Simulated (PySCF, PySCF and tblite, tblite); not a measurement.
# C₇H₁₄: conformers and averaged spectra

Which conformers does C₇H₁₄ (`CC1CCCCC1`) populate, and what do their averaged NMR parameters look like?

Programs: PySCF 2.14.0 with density-fitted response routines of our own, and tblite 0.8.0. All values are computed, except where a source is named. Atoms count from 0 throughout.

## 1. The molecule as given

21 atoms, charge 0, multiplicity 1; geometry from: MMFF94s geometry.

Bonds of the start (Å): C0–C1 1.54, C0–H7 1.09, C0–H8 1.10, C0–H9 1.09, C1–C2 1.52, C1–C6 1.54, C1–H10 1.09, C2–C3 1.54, C2–H11 1.10, C2–H12 1.09, C3–C4 1.54, C3–H13 1.09, C3–H14 1.10, C4–C5 1.52, C4–H15 1.10, C4–H16 1.09, C5–C6 1.53, C5–H17 1.10, C5–H18 1.10, C6–H19 1.11, C6–H20 1.09.

## 2. GFN2-xTB relaxation, conformer 1

The job: settings as JSON, then the geometry in Å.

```
{"job": {"xc": "GFN2-xTB", "basis": "xTB", "kind": "relax"}, "charge": 0, "multiplicity": 1}
C      2.404800     0.384300     0.125000
C      0.969900     0.049800    -0.326300
C      0.074300     1.273800    -0.214400
C     -1.375600     0.955200    -0.613000
C     -1.927700    -0.214900     0.224600
C     -1.032400    -1.442900     0.123700
C      0.413800    -1.113300     0.510500
H      3.060200    -0.477700     0.028800
H      2.426300     0.707500     1.173200
H      2.806100     1.192700    -0.483700
H      1.012700    -0.272000    -1.369400
H      0.078000     1.669500     0.807800
H      0.436400     2.074800    -0.861200
H     -1.412500     0.692100    -1.673300
H     -2.009200     1.840900    -0.460700
H     -2.022100     0.095200     1.278400
H     -2.932900    -0.463100    -0.128600
H     -1.050400    -1.841200    -0.897400
H     -1.415800    -2.228500     0.785900
H      0.455600    -0.862600     1.588000
H      1.031600    -2.002700     0.381500
```

The run is started by

```sh
> OMP_NUM_THREADS=1 python ens_run.py task.json out
```

The driver reads the study from task.json and runs its stages one after another.

The log of the run:

```text
step      E/eV     max force
  0    -602.78839    0.706
  1    -602.80621    0.186
  2    -602.81032    0.131
  3    -602.81356    0.125
  4    -602.81574    0.099
  5    -602.81747    0.104
  6    -602.81886    0.116
  7    -602.82011    0.098
  8    -602.82108    0.078
  9    -602.82192    0.077
 10    -602.82291    0.073
 11    -602.82415    0.096
 12    -602.82536    0.090
 13    -602.82615    0.051
 14    -602.82657    0.043
 15    -602.82688    0.045
 16    -602.82718    0.043
 17    -602.82742    0.037
 18    -602.82742    0.037
 19    -602.82752    0.035
 20    -602.82771    0.027
 21    -602.82778    0.024
 22    -602.82795    0.025
 23    -602.82804    0.026
 24    -602.82817    0.029
 25    -602.82826    0.021
 26    -602.82833    0.016
 27    -602.82836    0.012
 28    -602.82839    0.013
 29    -602.82842    0.011
 30    -602.82845    0.012
 31    -602.82848    0.012
 32    -602.82851    0.009
 33    -602.82853    0.009
 34    -602.82855    0.009
 35    -602.82857    0.011
 36    -602.82860    0.009
 37    -602.82861    0.007
 38    -602.82862    0.005
 39    -602.82862    0.004
 40    -602.82863    0.004
```

Relaxing gained 0.040 eV and moved the atoms by 0.04 Å on average (rms).

**GFN2-xTB relaxation, conformer 2**

The job: settings as JSON, then the geometry in Å.

```
{"job": {"xc": "GFN2-xTB", "basis": "xTB", "kind": "relax"}, "charge": 0, "multiplicity": 1}
C      1.886400     0.251300    -0.808800
C      1.027800     0.461800     0.442900
C      0.534500    -0.881900     1.019600
C     -0.594400    -1.487900     0.170400
C     -1.741500    -0.515300    -0.032800
C     -1.259300     0.804000    -0.637200
C     -0.134800     1.425600     0.198700
H      1.314200    -0.193700    -1.620300
H      2.738000    -0.399800    -0.595100
H      2.266800     1.210800    -1.160800
H      1.686600     0.910400     1.203800
H      1.349400    -1.594700     1.108500
H      0.143200    -0.708100     2.043500
H     -0.968300    -2.393800     0.678500
H     -0.202100    -1.813200    -0.788200
H     -2.492100    -0.961600    -0.689800
H     -2.237500    -0.314600     0.920700
H     -2.094100     1.502100    -0.698400
H     -0.906200     0.642100    -1.654600
H      0.229800     2.338900    -0.276600
H     -0.555100     1.734600     1.175500
```

The log of the run:

```text
step      E/eV     max force
  0    -602.72419    0.842
  1    -602.74341    0.233
  2    -602.74614    0.165
  3    -602.75085    0.121
  4    -602.75247    0.112
  5    -602.75441    0.071
  6    -602.75522    0.060
  7    -602.75591    0.060
  8    -602.75648    0.058
  9    -602.75721    0.066
 10    -602.75810    0.071
 11    -602.75922    0.086
 12    -602.76036    0.068
 13    -602.76126    0.075
 14    -602.76182    0.055
 15    -602.76221    0.044
 16    -602.76251    0.032
 17    -602.76251    0.032
 18    -602.76263    0.024
 19    -602.76277    0.017
 20    -602.76281    0.017
 21    -602.76290    0.013
 22    -602.76293    0.012
 23    -602.76295    0.010
 24    -602.76297    0.008
 25    -602.76298    0.008
 26    -602.76299    0.007
 27    -602.76300    0.007
 28    -602.76301    0.006
 29    -602.76301    0.005
 30    -602.76302    0.004
 31    -602.76302    0.005
 32    -602.76302    0.006
 33    -602.76303    0.007
 34    -602.76303    0.005
 35    -602.76304    0.004
```

Relaxing gained 0.039 eV and moved the atoms by 0.04 Å on average (rms).

## 3. DFT optimisation, start 1: PBE0-D3(BJ)/def2-SVP

The job: settings as JSON, then the geometry in Å.

```
{"job": {"kind": "geom", "xc": "PBE0", "basis": "def2-SVP", "d3": "d3bj", "grid": 1, "maxiter": 40}, "charge": 0, "multiplicity": 1}
C      2.394431     0.382208     0.110538
C      0.968276     0.045103    -0.315517
C      0.059815     1.269434    -0.195696
C     -1.368755     0.935255    -0.614426
C     -1.920147    -0.206358     0.233608
C     -1.024805    -1.435026     0.110548
C      0.403691    -1.098814     0.527913
H      3.041046    -0.486632     0.007336
H      2.414197     0.701916     1.150653
H      2.797721     1.185743    -0.502062
H      0.983310    -0.273211    -1.364484
H      0.061421     1.616690     0.840453
H      0.448801     2.078133    -0.818760
H     -1.378207     0.640405    -1.666585
H     -2.002509     1.818688    -0.509381
H     -1.962394     0.107578     1.279246
H     -2.936094    -0.450953    -0.083889
H     -1.027653    -1.780952    -0.925966
H     -1.412691    -2.243953     0.733668
H      0.413687    -0.806343     1.580807
H      1.037938    -1.981970     0.421523
```

The log of the run:

```text
step      E/eV     max force
  0     -7474.34174   0.9071
  1     -7474.39745   0.1870
  2     -7474.39887   0.0079
```

It took 71 s on 1 thread of Intel Xeon Platinum 8259CL at 2.50GHz, shared host; peak memory 0.72 GiB.

The energy fell by 0.057 eV, and the atoms moved 0.03 Å (root mean square).

## 4. DFT optimisation, start 2: PBE0-D3(BJ)/def2-SVP

The job: settings as JSON, then the geometry in Å.

```
{"job": {"kind": "geom", "xc": "PBE0", "basis": "def2-SVP", "d3": "d3bj", "grid": 1, "maxiter": 40}, "charge": 0, "multiplicity": 1}
C      1.864253     0.248681    -0.812731
C      1.030653     0.455968     0.450349
C      0.512800    -0.867859     1.022757
C     -0.584151    -1.485937     0.160295
C     -1.738274    -0.505480    -0.020437
C     -1.238953     0.793136    -0.645117
C     -0.142293     1.413882     0.215852
H      1.279757    -0.200627    -1.609795
H      2.709616    -0.403148    -0.601933
H      2.249095     1.202000    -1.169139
H      1.689211     0.910590     1.201357
H      1.342536    -1.570825     1.126009
H      0.109525    -0.682315     2.021721
H     -0.945470    -2.401782     0.633976
H     -0.180934    -1.758788    -0.816355
H     -2.511940    -0.950248    -0.650425
H     -2.183654    -0.289136     0.953808
H     -2.065992     1.500282    -0.743821
H     -0.857210     0.592608    -1.647627
H      0.222418     2.330291    -0.253703
H     -0.569914     1.685649     1.184488
```

The log of the run:

```text
step      E/eV     max force
  0     -7474.28537   0.6854
  1     -7474.33004   0.1523
  2     -7474.33103   0.0086
```

Run time: 62 s. Hardware: 1 thread of Intel Xeon Platinum 8259CL at 2.50GHz, shared host; peak memory 0.73 GiB.

Relaxing gained 0.046 eV and moved the atoms by 0.02 Å on average (rms).

## 5. Shieldings, conformer 1: WP04/pcSseg-1 in chloroform

The job: settings as JSON, then the geometry in Å.

```
{"job": {"xc": "WP04", "basis": "pcSseg-1", "solvent": "chloroform", "kind": "nmr", "pop": true}, "charge": 0, "multiplicity": 1}
C      2.403619     0.383509     0.110517
C      0.977850     0.050506    -0.301602
C      0.059311     1.270044    -0.208855
C     -1.376833     0.944734    -0.604219
C     -1.932734    -0.213019     0.217757
C     -1.030720    -1.438951     0.124519
C      0.404409    -1.106700     0.517715
H      3.066810    -0.490168     0.009939
H      2.440887     0.709934     1.163512
H      2.821425     1.196449    -0.504141
H      0.992132    -0.271356    -1.361462
H      0.075975     1.644903     0.832154
H      0.455823     2.086369    -0.836089
H     -1.404646     0.674050    -1.675452
H     -2.015033     1.836834    -0.494664
H     -2.010772     0.099032     1.275319
H     -2.955996    -0.461420    -0.108339
H     -1.042726    -1.818789    -0.913370
H     -1.421310    -2.253794     0.755896
H      0.435277    -0.829053     1.588452
H      1.048332    -1.996173     0.411940
```

The log of the run:

```text
coarse grid: 16288 points
cycle   1  E = -282.2844600711  dE =  4.001e-01  |g| = 7.304e-01  |ddm| = 4.005e+00
cycle   2  E = -282.1777874366  dE =  1.067e-01  |g| = 9.677e-01  |ddm| = 1.484e+00
cycle   3  E = -282.4299785743  dE = -2.522e-01  |g| = 7.630e-02  |ddm| = 9.294e-01
cycle   4  E = -282.4310901721  dE = -1.112e-03  |g| = 2.920e-02  |ddm| = 9.161e-02
cycle   5  E = -282.4312762233  dE = -1.861e-04  |g| = 8.208e-03  |ddm| = 2.481e-02
cycle   6  E = -282.4312922443  dE = -1.602e-05  |g| = 6.482e-04  |ddm| = 6.614e-03
cycle   7  E = -282.4312923344  dE = -9.011e-08  |g| = 2.646e-04  |ddm| = 7.347e-04
final grid: 153664 points
cycle   8  E = -282.4999911223  dE = -8.284e-05  |g| = 9.027e-03  |ddm| = 4.113e-02
cycle   9  E = -282.4999744173  dE =  1.671e-05  |g| = 1.210e-02  |ddm| = 1.795e-02
cycle  10  E = -282.5000128055  dE = -3.839e-05  |g| = 6.607e-04  |ddm| = 1.046e-02
cycle  11  E = -282.5000128867  dE = -8.127e-08  |g| = 2.809e-04  |ddm| = 8.121e-04
cycle  12  E = -282.5000129045  dE = -1.781e-08  |g| = 6.324e-05  |ddm| = 2.243e-04
cycle  13  E = -282.5000129055  dE = -9.471e-10  |g| = 4.933e-06  |ddm| = 5.500e-05
converged SCF energy = -282.5000129055

GIAO shielding tensors (ppm)
atom      isotropic    diamagn.    paramagn.     s11        s22        s33       span
  0 C      147.798     246.618     -98.820    131.770    138.303    173.319     41.549
  1 C      136.077     249.287    -113.211    131.920    134.134    142.176     10.256
  2 C      135.447     250.694    -115.246    126.995    130.900    148.447     21.452
  3 C      142.491     249.032    -106.541    139.278    141.063    147.133      7.855
  4 C      142.930     249.142    -106.213    139.023    143.869    145.897      6.875
  5 C      142.488     249.033    -106.545    139.281    141.054    147.128      7.846
  6 C      135.455     250.693    -115.238    126.976    130.935    148.454     21.478
  7 H       30.576      29.062       1.514     26.582     28.303     36.842     10.261
  8 H       30.892      30.440       0.452     27.549     29.110     36.017      8.468
  9 H       30.577      29.062       1.515     26.582     28.307     36.842     10.260
 10 H       30.512      34.290      -3.778     27.146     29.851     34.539      7.393
 11 H       30.774      33.609      -2.835     27.329     30.081     34.912      7.583
 12 H       30.185      31.855      -1.669     25.571     29.476     35.509      9.938
 13 H       30.424      31.852      -1.428     26.984     28.553     35.734      8.751
 14 H       30.093      29.338       0.755     25.522     28.149     36.608     11.086
 15 H       30.526      31.589      -1.062     27.347     28.372     35.861      8.514
 16 H       30.154      28.557       1.597     25.792     28.029     36.640     10.848
 17 H       30.423      31.853      -1.430     26.983     28.553     35.734      8.752
 18 H       30.093      29.342       0.752     25.521     28.151     36.608     11.087
 19 H       30.774      33.611      -2.836     27.330     30.080     34.913      7.583
 20 H       30.185      31.857      -1.672     25.571     29.475     35.508      9.937
```

It took 62 s on 1 thread of Intel Xeon Platinum 8259CL at 2.50GHz, shared host; peak memory 1.1 GiB.

In short: HOMO -9.41 eV, LUMO 0.09 eV; dipole 0.08 D.

Orbitals, density, ELF and potential are computed afterwards from the orbital file.

Frontier orbitals at WP04/pcSseg-1, with the share of their density that lies nearest to each atom:

```tsv
orbital	energy (eV)	lies on
HOMO	-9.41	C1 15 %; C2, C4, C6 about 10 % each; 4 H atoms about 8 % each
LUMO	0.09	4 H atoms about 9 % each; 4 H atoms about 7 % each
```

ELF in a plane through or near 11 of the atoms.

Ten even steps from ' ' (0.00) to '@' (1.00):
```
                                                        
                                                        
                                                        
                    --****::    ..++##++..              
                  --@@@@@@%%    ##@@@@@@##              
            ..    ::@@@@@@%%::..%%@@@@@@%%              
        --%%@@%%    ++%%%%==**##++##@@##::              
      ..**@@@@@@++  ..==::##**%%::::**--                
      ..++@@@@@@**----**%%++**##++##%%++==%%%%==        
          --**::::%%##--****..  ++##..==@@@@@@@@==      
          --**::  %%##--****..  ++##::==@@@@@@@@==      
      ..++@@@@@@**----**%%++**##++##%%++==%%%%==        
      ..**@@@@@@++  ..==--++**@@::::++--                
        ::%%@@##    ++%%%%==**##++##@@##::              
                  --@@@@@@%%::..%%@@@@@@%%              
                  --@@@@@@%%..  ##@@@@@@##              
                    --++**::    ..++##++..              
                                                        
                                                        
                                                        
```
The map spans 11.2 Å across and 9.5 Å up, centred on the molecule. Atoms in the plane (x, y in Å): C0 (-2.4, 0.0), C2 (-0.2, 1.3), C3 (1.2, 1.3), C4 (1.9, 0.0), C5 (1.2, -1.3), C6 (-0.2, -1.3), H12 (-0.7, 2.2), H14 (1.7, 2.2), H16 (3.0, 0.0), H18 (1.7, -2.2), H20 (-0.7, -2.2).

log10 of the density (e/Å³) in the same plane.

Values, 10 rows by 14 columns:
```
-4.0 -4.0 -4.0 -4.0 -4.0 -4.0 -4.0 -4.0 -4.0 -4.0 -4.0 -4.0 -4.0 -4.0
-4.0 -4.0 -4.0 -4.0 -3.7 -2.9 -2.6 -2.9 -2.7 -2.6 -3.2 -4.0 -4.0 -4.0
-4.0 -4.0 -3.7 -3.1 -2.5 -1.2 -0.7 -1.3 -1.0 -0.6 -1.6 -3.2 -4.0 -4.0
-4.0 -3.3 -2.1 -1.2 -1.4 -0.7  0.2  0.0  0.2  0.1 -1.3 -2.6 -3.5 -4.0
-4.0 -2.8 -1.5 -0.1 -0.2 -0.4  0.2  0.0  0.2  0.1 -0.6 -1.3 -2.5 -4.0
-4.0 -2.7 -1.5 -0.1  0.5  0.1  0.2 -0.7 -0.2  0.4  0.2 -0.7 -2.1 -3.7
-4.0 -3.0 -1.7 -0.5 -0.8 -0.7  0.3  0.3  0.6  0.0 -1.2 -2.0 -3.0 -4.0
-4.0 -3.9 -3.0 -2.3 -2.1 -0.8  0.0 -0.7 -0.4  0.1 -1.3 -2.9 -4.0 -4.0
-4.0 -4.0 -4.0 -4.0 -3.2 -2.1 -1.7 -2.2 -1.9 -1.7 -2.4 -3.7 -4.0 -4.0
-4.0 -4.0 -4.0 -4.0 -4.0 -3.9 -3.7 -3.9 -3.8 -3.7 -4.0 -4.0 -4.0 -4.0
```
The map spans 11.2 Å across and 9.5 Å up, centred on the molecule. Atoms in the plane (x, y in Å): C0 (-2.4, 0.0), C2 (-0.2, 1.3), C3 (1.2, 1.3), C4 (1.9, 0.0), C5 (1.2, -1.3), C6 (-0.2, -1.3), H12 (-0.7, 2.2), H14 (1.7, 2.2), H16 (3.0, 0.0), H18 (1.7, -2.2), H20 (-0.7, -2.2).

On the surface of density 0.002 e/bohr³ the electrostatic potential runs from -0.11 to 0.40 V.

## 6. Single-point energy, conformer 1: PBE0/def2-TZVP in chloroform

Changed since step 5:

```diff
@@ -1,2 +1,2 @@
-{"job": {"xc": "WP04", "basis": "pcSseg-1", "solvent": "chloroform", "kind": "nmr", "pop": true}, "charge": 0, "multiplicity": 1}
+{"job": {"xc": "PBE0", "basis": "def2-TZVP", "solvent": "chloroform", "kind": "sp"}, "charge": 0, "multiplicity": 1}
 C      2.403619     0.383509     0.110517
```

The log of the run:

```text
coarse grid: 16288 points
cycle   1  E = -274.9063340165  dE =  5.765e-01  |g| = 4.585e-01  |ddm| = 3.080e+00
cycle   2  E = -274.8837652643  dE =  2.257e-02  |g| = 5.562e-01  |ddm| = 9.166e-01
cycle   3  E = -274.9645323797  dE = -8.077e-02  |g| = 4.791e-02  |ddm| = 5.412e-01
cycle   4  E = -274.9649288767  dE = -3.965e-04  |g| = 2.404e-02  |ddm| = 4.701e-02
cycle   5  E = -274.9650573021  dE = -1.284e-04  |g| = 5.169e-03  |ddm| = 1.726e-02
cycle   6  E = -274.9650634823  dE = -6.180e-06  |g| = 4.727e-04  |ddm| = 3.751e-03
final grid: 153664 points
cycle   7  E = -274.9478173884  dE = -1.075e-04  |g| = 8.925e-03  |ddm| = 1.078e-01
cycle   8  E = -274.9478076064  dE =  9.782e-06  |g| = 1.083e-02  |ddm| = 1.982e-02
cycle   9  E = -274.9478376733  dE = -3.007e-05  |g| = 7.609e-04  |ddm| = 9.099e-03
cycle  10  E = -274.9478377909  dE = -1.177e-07  |g| = 2.859e-04  |ddm| = 9.097e-04
cycle  11  E = -274.9478378091  dE = -1.816e-08  |g| = 6.555e-05  |ddm| = 2.498e-04
cycle  12  E = -274.9478378101  dE = -9.932e-10  |g| = 8.033e-06  |ddm| = 7.567e-05
converged SCF energy = -274.9478378101
```

It took 40 s on 1 thread of Intel Xeon Platinum 8259CL at 2.50GHz, shared host; peak memory 1.2 GiB.

Key values: HOMO -8.10 eV, LUMO 1.31 eV; dipole 0.14 D.

## 7. Shieldings, conformer 2: WP04/pcSseg-1 in chloroform

The job: settings as JSON, then the geometry in Å.

```
{"job": {"xc": "WP04", "basis": "pcSseg-1", "solvent": "chloroform", "kind": "nmr", "pop": false}, "charge": 0, "multiplicity": 1}
C      1.873277     0.252333    -0.813509
C      1.034994     0.455502     0.445475
C      0.517151    -0.868579     1.022646
C     -0.590748    -1.491190     0.176907
C     -1.740610    -0.511893    -0.037141
C     -1.248145     0.802415    -0.634571
C     -0.138895     1.416384     0.215584
H      1.296120    -0.201244    -1.634128
H      2.731496    -0.408540    -0.613639
H      2.268247     1.211709    -1.183341
H      1.695730     0.912467     1.202999
H      1.353005    -1.577946     1.144757
H      0.121446    -0.679335     2.036812
H     -0.956744    -2.413640     0.656761
H     -0.186377    -1.799558    -0.803443
H     -2.516784    -0.961233    -0.678056
H     -2.223024    -0.305876     0.936042
H     -2.083185     1.514952    -0.735204
H     -0.878825     0.621510    -1.659491
H      0.224789     2.351438    -0.242904
H     -0.561839     1.697269     1.196974
```

The log of the run:

```text
coarse grid: 16288 points
cycle   1  E = -282.2799626768  dE =  3.925e-01  |g| = 7.363e-01  |ddm| = 3.989e+00
cycle   2  E = -282.1571052146  dE =  1.229e-01  |g| = 1.007e+00  |ddm| = 1.504e+00
cycle   3  E = -282.4266704524  dE = -2.696e-01  |g| = 8.081e-02  |ddm| = 9.608e-01
cycle   4  E = -282.4279734305  dE = -1.303e-03  |g| = 2.415e-02  |ddm| = 9.582e-02
cycle   5  E = -282.4280861920  dE = -1.128e-04  |g| = 1.014e-02  |ddm| = 2.265e-02
cycle   6  E = -282.4281105772  dE = -2.439e-05  |g| = 7.382e-04  |ddm| = 7.920e-03
cycle   7  E = -282.4281106981  dE = -1.209e-07  |g| = 3.131e-04  |ddm| = 9.508e-04
final grid: 153664 points
cycle   8  E = -282.4963269787  dE = -9.112e-05  |g| = 1.013e-02  |ddm| = 4.315e-02
cycle   9  E = -282.4963022517  dE =  2.473e-05  |g| = 1.414e-02  |ddm| = 2.036e-02
cycle  10  E = -282.4963540003  dE = -5.175e-05  |g| = 6.947e-04  |ddm| = 1.219e-02
cycle  11  E = -282.4963540973  dE = -9.699e-08  |g| = 2.256e-04  |ddm| = 8.743e-04
cycle  12  E = -282.4963541074  dE = -1.014e-08  |g| = 8.704e-05  |ddm| = 1.996e-04
cycle  13  E = -282.4963541092  dE = -1.797e-09  |g| = 5.551e-06  |ddm| = 7.055e-05
cycle  14  E = -282.4963541092  dE = -7.731e-12  |g| = 2.291e-06  |ddm| = 7.644e-06
converged SCF energy = -282.4963541092

GIAO shielding tensors (ppm)
atom      isotropic    diamagn.    paramagn.     s11        s22        s33       span
  0 C      152.763     248.879     -96.117    131.187    154.798    172.302     41.115
  1 C      139.681     248.611    -108.930    138.347    139.066    141.628      3.281
  2 C      137.882     249.766    -111.884    131.398    135.948    146.302     14.904
  3 C      147.505     249.351    -101.846    140.554    145.318    156.642     16.088
  4 C      142.175     249.057    -106.882    138.648    142.217    145.661      7.013
  5 C      147.520     249.342    -101.822    140.556    145.359    156.646     16.090
  6 C      137.885     249.778    -111.893    131.404    135.967    146.285     14.882
  7 H       30.147      32.707      -2.560     26.298     30.369     33.772      7.474
  8 H       30.773      29.975       0.798     26.739     28.420     37.160     10.421
  9 H       30.774      29.970       0.804     26.741     28.414     37.166     10.425
 10 H       30.039      31.770      -1.732     26.465     27.723     35.929      9.464
 11 H       30.285      31.334      -1.049     26.301     28.588     35.966      9.664
 12 H       30.227      32.234      -2.007     26.717     28.368     35.596      8.879
 13 H       30.350      29.426       0.924     25.753     28.228     37.069     11.316
 14 H       30.193      32.613      -2.420     26.928     29.018     34.634      7.706
 15 H       30.124      29.191       0.933     25.806     28.002     36.563     10.757
 16 H       30.456      31.098      -0.642     26.988     28.492     35.889      8.901
 17 H       30.352      29.423       0.929     25.751     28.232     37.073     11.322
 18 H       30.192      32.620      -2.427     26.922     29.032     34.623      7.701
 19 H       30.285      31.332      -1.047     26.303     28.584     35.966      9.663
 20 H       30.228      32.234      -2.006     26.726     28.362     35.596      8.870
```

It took 52 s on 1 thread of Intel Xeon Platinum 8259CL at 2.50GHz, shared host; peak memory 1.2 GiB.

This run: HOMO -9.40 eV, LUMO -0.08 eV; dipole 0.03 D.

(Continued in part 2 of 3.)
